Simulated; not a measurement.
This script for an atomisation energy of H3InNO, SMILES [NH2][In][OH] with the Python package of the program (0.2.0) holds a mistake.

Contents of `h3inno.xyz`:
```text
6

N    -0.96080   -0.12380   -1.09200
In    0.68890   -1.32440   -0.46370
O     1.30100   -0.07060    1.36340
H    -0.32100    0.77510   -1.15830
H    -1.44790   -0.07970   -0.17460
H     0.78180    0.75950    1.47910
```

Script `tae_h3inno.py`:
```python
"""Energy to split H3InNO into its atoms."""

from collections import Counter

import dft as az


def energy(molecule, charge=0, unpaired=0):
    calc = molecule.calculation().basis(gaussian="def2-SVP").functional("r2scan", dispersion="d3bj")
    if charge:
        calc = calc.charge(charge)
    if unpaired:
        calc = calc.spin("collinear", total=unpaired)
    return calc.run(cores=2, threads=1).report["free_energy_ev"]


def main() -> None:
    geometry = az.Crystal.molecule_from_extxyz("h3inno.xyz")

    # Hund ground states
    unpaired = {"N": 3, "In": 1, "O": 2, "H": 1}
    counts = Counter(site.symbol for site in geometry.cartesian_sites)
    atom_energy = {s: energy(az.Crystal.molecule().atom(s, (0, 0, 0)), 0, unpaired[s]) for s in counts}
    whole = energy(geometry, 0, 1)
    for s, e in atom_energy.items():
        print(f"{s:2s} x{counts[s]}  {e:14.5f} eV")
    print(f"H3InNO: {whole:.5f} eV")
    split = sum(counts[s] * e for s, e in atom_energy.items()) - whole
    print(f"atomisation energy (no zero-point term): {23.060548 * split:.1f} kcal/mol, {split / sum(counts.values()):.3f} eV an atom")


if __name__ == "__main__":
    main()
```

Output of `python tae_h3inno.py`:
```text
Traceback (most recent call last):
  File "tae_h3inno.py", line 33, in <module>
    main()
    ~~~~^^
  File "tae_h3inno.py", line 23, in main
    atom_energy = {s: energy(az.Crystal.molecule().atom(s, (0, 0, 0)), 0, unpaired[s]) for s in counts}
                      ~~~~~~^^^^^^^^^^^^^^^^^^^^^^^^^^^^^^^^^^^^^^^^^^^^^^^^^^^^^^^^^^
  File "tae_h3inno.py", line 14, in energy
    return calc.run(cores=2, threads=1).report["free_energy_ev"]
           ~~~~~~~~^^^^^^^^^^^^^^^^^^^^
TypeError: Calculation.run() got an unexpected keyword argument 'cores'
```

What is wrong, and how is it mended?

The fault: run() has no such keyword. The correction:

Script `tae_h3inno.py`:
```python
"""Energy to split H3InNO into its atoms."""

from collections import Counter

import dft as az


def energy(molecule, charge=0, unpaired=0):
    calc = molecule.calculation().basis(gaussian="def2-SVP").functional("r2scan", dispersion="d3bj")
    if charge:
        calc = calc.charge(charge)
    if unpaired:
        calc = calc.spin("collinear", total=unpaired)
    return calc.run(threads=1).report["free_energy_ev"]


def main() -> None:
    geometry = az.Crystal.molecule_from_extxyz("h3inno.xyz")

    # Hund ground states
    unpaired = {"N": 3, "In": 1, "O": 2, "H": 1}
    counts = Counter(site.symbol for site in geometry.cartesian_sites)
    atom_energy = {s: energy(az.Crystal.molecule().atom(s, (0, 0, 0)), 0, unpaired[s]) for s in counts}
    whole = energy(geometry, 0, 1)
    for s, e in atom_energy.items():
        print(f"{s:2s} x{counts[s]}  {e:14.5f} eV")
    print(f"H3InNO: {whole:.5f} eV")
    split = sum(counts[s] * e for s, e in atom_energy.items()) - whole
    print(f"atomisation energy (no zero-point term): {23.060548 * split:.1f} kcal/mol, {split / sum(counts.values()):.3f} eV an atom")


if __name__ == "__main__":
    main()
```

The mended script runs so:

`python tae_h3inno.py` gives:
```text
DeckWarning: the engine holds no damping parameters fitted to this dispersion correction and functional, so the run takes those fitted to r2scan beside the three-body term, which d3bj leaves out (hamiltonian.dispersion, under Limitations)
N  x1     -1483.43974 eV
In x1     -5174.96998 eV
O  x1     -2039.86316 eV
H  x3       -13.58417 eV
H3InNO: -8755.62674 eV
atomisation energy (no zero-point term): 382.8 kcal/mol, 2.767 eV an atom
```
(Warnings from the package without file and line.)

Total energies depend on the basis set; only differences at equal settings carry meaning. The geometry is a force-field or estimated start, not a minimum of this method, and the basis set is short of its limit. All parts are taken at fixed geometry, without zero-point energy. def2 sets replace the cores of elements past krypton by effective core potentials. The species is open-shell (spin multiplicity 2). The spin-orbit lowering of heavy atoms is left out. A dispersion term here runs with damping parameters fitted for another variant or functional. It ran for 13 s on 1 thread of Arm Neoverse V1 (shared host), peak memory 0.24 GiB.
